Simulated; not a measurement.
**CH5F2SbSi: energies of removing a hydrogen in Python**

Aim: energies of removing a hydrogen, for CH5F2SbSi, run from a script.

Program: an electronic-structure code through its Python package. Level of theory: CAM-B3LYP/def2-SVP. These are calculated values, not measurements.

## 1. Starting point

Bond lengths: F1–Sb2 1.980 Å, Sb2–F3 1.974 Å, Sb2–C4 2.192 Å, C4–Si5 1.909 Å, C4–H6 1.038 Å, C4–H7 1.128 Å, Si5–H8 1.431 Å, Si5–H9 1.459 Å, Si5–H10 1.447 Å. Angles (14 of 15 angles, heavy atoms first): F1–Sb2–F3 90.2°, F1–Sb2–C4 92.1°, F3–Sb2–C4 91.3°, Sb2–C4–Si5 107.5°, Sb2–C4–H6 110.4°, Sb2–C4–H7 107.2°, Si5–C4–H6 111.3°, Si5–C4–H7 107.4°, C4–Si5–H8 110.8°, C4–Si5–H9 106.2°, C4–Si5–H10 107.2°, H6–C4–H7 112.7°, H8–Si5–H9 109.6°, H8–Si5–H10 110.6°.

The script reads ch5f2sbsi.xyz:

```xyz
10

F    -2.00330    0.39400    1.50570
Sb   -0.41520    1.53020    1.17540
F     0.28210    1.09030    2.96860
C     0.69020   -0.13770    0.28020
Si   -0.04270   -0.44690   -1.45500
H     1.70220    0.08530    0.22840
H     0.47810   -1.05310    0.90510
H    -1.44590   -0.71260   -1.37270
H     0.17870    0.77910   -2.21350
H     0.65900   -1.57990   -2.01930
```

## 2. Script

File bde_ch5f2sbsi.py:

```python
"""Cost of removing each kind of hydrogen from CH5F2SbSi, fragments frozen."""

from dataclasses import dataclass

import dft as az


@dataclass(frozen=True)
class Options:
    basis: str = "def2-SVP"
    functional: str = "CAM-B3LYP"


cfg = Options()


def energy_of(molecule, charge=0, unpaired=0):
    calc = (
        molecule.calculation()
        .basis(gaussian=cfg.basis)
        .functional(cfg.functional)
    )
    if charge:
        calc = calc.charge(charge)
    if unpaired:
        calc = calc.spin("collinear", total=unpaired)
    return calc.run().report["free_energy_ev"]

def without(molecule, index):
    rest = az.Crystal.molecule()
    for i, site in enumerate(molecule.cartesian_sites):
        if i != index:
            rest = rest.atom(site.symbol, site.position_ang)
    return rest


def main() -> None:
    molecule = az.Crystal.molecule_from_extxyz("ch5f2sbsi.xyz")

    whole = energy_of(molecule, 0)
    hydrogen = energy_of(az.Crystal.molecule().atom("H", (0, 0, 0)), 0, 1)
    print(f"E(molecule) = {whole:.5f} eV, E(H) = {hydrogen:.5f} eV")
    for index in [6, 9]:
        radical = energy_of(without(molecule, index), 0, 1)
        print(f"H{index}: homolysis {96.485332 * (radical + hydrogen - whole):.1f} kJ/mol")
        anion = energy_of(without(molecule, index), -1)
        print(f"H{index}: loss of a proton {96.485332 * (anion - whole):.1f} kJ/mol")


if __name__ == "__main__":
    main()
```

## 3. The calls as engine input

The engine receives this input (first run):

```yaml
crystal:
  periodic: [false, false, false]
  atoms:
    - { symbol: F, position_ang: [-2.0033, 0.394, 1.5057] }
    - { symbol: Sb, position_ang: [-0.4152, 1.5302, 1.1754] }
    - { symbol: F, position_ang: [0.2821, 1.0903, 2.9686] }
    - { symbol: C, position_ang: [0.6902, -0.1377, 0.2802] }
    - { symbol: Si, position_ang: [-0.0427, -0.4469, -1.455] }
    - { symbol: H, position_ang: [1.7022, 0.0853, 0.2284] }
    - { symbol: H, position_ang: [0.4781, -1.0531, 0.9051] }
    - { symbol: H, position_ang: [-1.4459, -0.7126, -1.3727] }
    - { symbol: H, position_ang: [0.1787, 0.7791, -2.2135] }
    - { symbol: H, position_ang: [0.659, -1.5799, -2.0193] }
basis:
  gaussian:
    orbitals: def2-SVP
hamiltonian:
  xc: cam_b3lyp
```

## 4. Running it

On the command line:

```console
$ python bde_ch5f2sbsi.py
```

Standard output:

```text
E(molecule) = -20958.45005 eV, E(H) = -13.54842 eV
H6: homolysis 477.7 kJ/mol
H6: loss of a proton 1630.7 kJ/mol
H9: homolysis 389.7 kJ/mol
H9: loss of a proton 1587.3 kJ/mol
```

Wall time 39 s (1 thread of Arm Neoverse V2, shared host); peak memory 0.46 GiB.

## 5. What changed from run to run

The engine's inputs for some of the other runs:

Run 2, against run 1:

```diff
@@ -4,10 +4 @@
-    - { symbol: F, position_ang: [-2.0033, 0.394, 1.5057] }
-    - { symbol: Sb, position_ang: [-0.4152, 1.5302, 1.1754] }
-    - { symbol: F, position_ang: [0.2821, 1.0903, 2.9686] }
-    - { symbol: C, position_ang: [0.6902, -0.1377, 0.2802] }
-    - { symbol: Si, position_ang: [-0.0427, -0.4469, -1.455] }
-    - { symbol: H, position_ang: [1.7022, 0.0853, 0.2284] }
-    - { symbol: H, position_ang: [0.4781, -1.0531, 0.9051] }
-    - { symbol: H, position_ang: [-1.4459, -0.7126, -1.3727] }
-    - { symbol: H, position_ang: [0.1787, 0.7791, -2.2135] }
-    - { symbol: H, position_ang: [0.659, -1.5799, -2.0193] }
+    - { symbol: H, position_ang: [0.0, 0.0, 0.0] }
@@ -18,0 +10,3 @@
+magnetization:
+  spin_polarized: true
+  initial_magnetization: 1.0
```

Run 3, against run 1:

```diff
@@ -10 +9,0 @@
-    - { symbol: H, position_ang: [0.4781, -1.0531, 0.9051] }
@@ -18,0 +18,3 @@
+magnetization:
+  spin_polarized: true
+  initial_magnetization: 1.0
```

Run 5, against run 1:

```diff
@@ -13 +12,0 @@
-    - { symbol: H, position_ang: [0.659, -1.5799, -2.0193] }
@@ -18,0 +18,3 @@
+magnetization:
+  spin_polarized: true
+  initial_magnetization: 1.0
```

## 6. What the script built

Run 6 starts from these 9 atoms:

```xyz
9

F    -2.003    0.394    1.506
Sb   -0.415    1.530    1.175
F     0.282    1.090    2.969
C     0.690   -0.138    0.280
Si   -0.043   -0.447   -1.455
H     1.702    0.085    0.228
H     0.478   -1.053    0.905
H    -1.446   -0.713   -1.373
H     0.179    0.779   -2.213
```

## 7. Run by run

One row for each of the 6 runs:

| run | system | unpaired or total moment | energy (eV) | <S²> | SCF cycles | CPU time (s) |
| --- | --- | --- | --- | --- | --- | --- |
| 1 | CH5F2SbSi | not set | -20958.4500 | 0.00 | 19 | 5.6 |
| 2 | H | 1 | -13.5484 | 0.75 | 8 | 0.07 |
| 3 | CH4F2SbSi | 1 | -20939.9511 | 0.75 | 24 | 11 |
| 4 | CH4F2SbSi, charge -1 | not set | -20941.5495 | 0.00 | 23 | 5.9 |
| 5 | CH4F2SbSi | 1 | -20940.8630 | 0.75 | 24 | 11 |
| 6 | CH4F2SbSi, charge -1 | not set | -20941.9985 | 0.00 | 21 | 5.8 |

Totals carry meaning only in balanced differences at one level of theory.

## 8. Results

| quantity | value |
| --- | --- |
| weakest bond to hydrogen among those tried (homolysis) | H9 (counted from 0), 389.7 kJ/mol |
| easiest loss of a proton among those tried | H9, 1587.3 kJ/mol |
| runs compared | 6 |

**Reading.** The fragments aren't relaxed and zero-point energy is left out, so these aren't bond dissociation enthalpies. Losing a bare proton in the gas phase costs far more than homolysis, as charges must be parted. All 6 runs converged (8 to 24 cycles). Notes:
- The geometry is a force-field or estimated start, not a minimum of this method, and the basis set is short of its limit. All parts are taken at fixed geometry, without zero-point energy.
- def2 sets replace the cores of elements past krypton by effective core potentials.
- The spin-orbit lowering of heavy atoms is left out.
- Anions want diffuse functions, which this basis lacks.
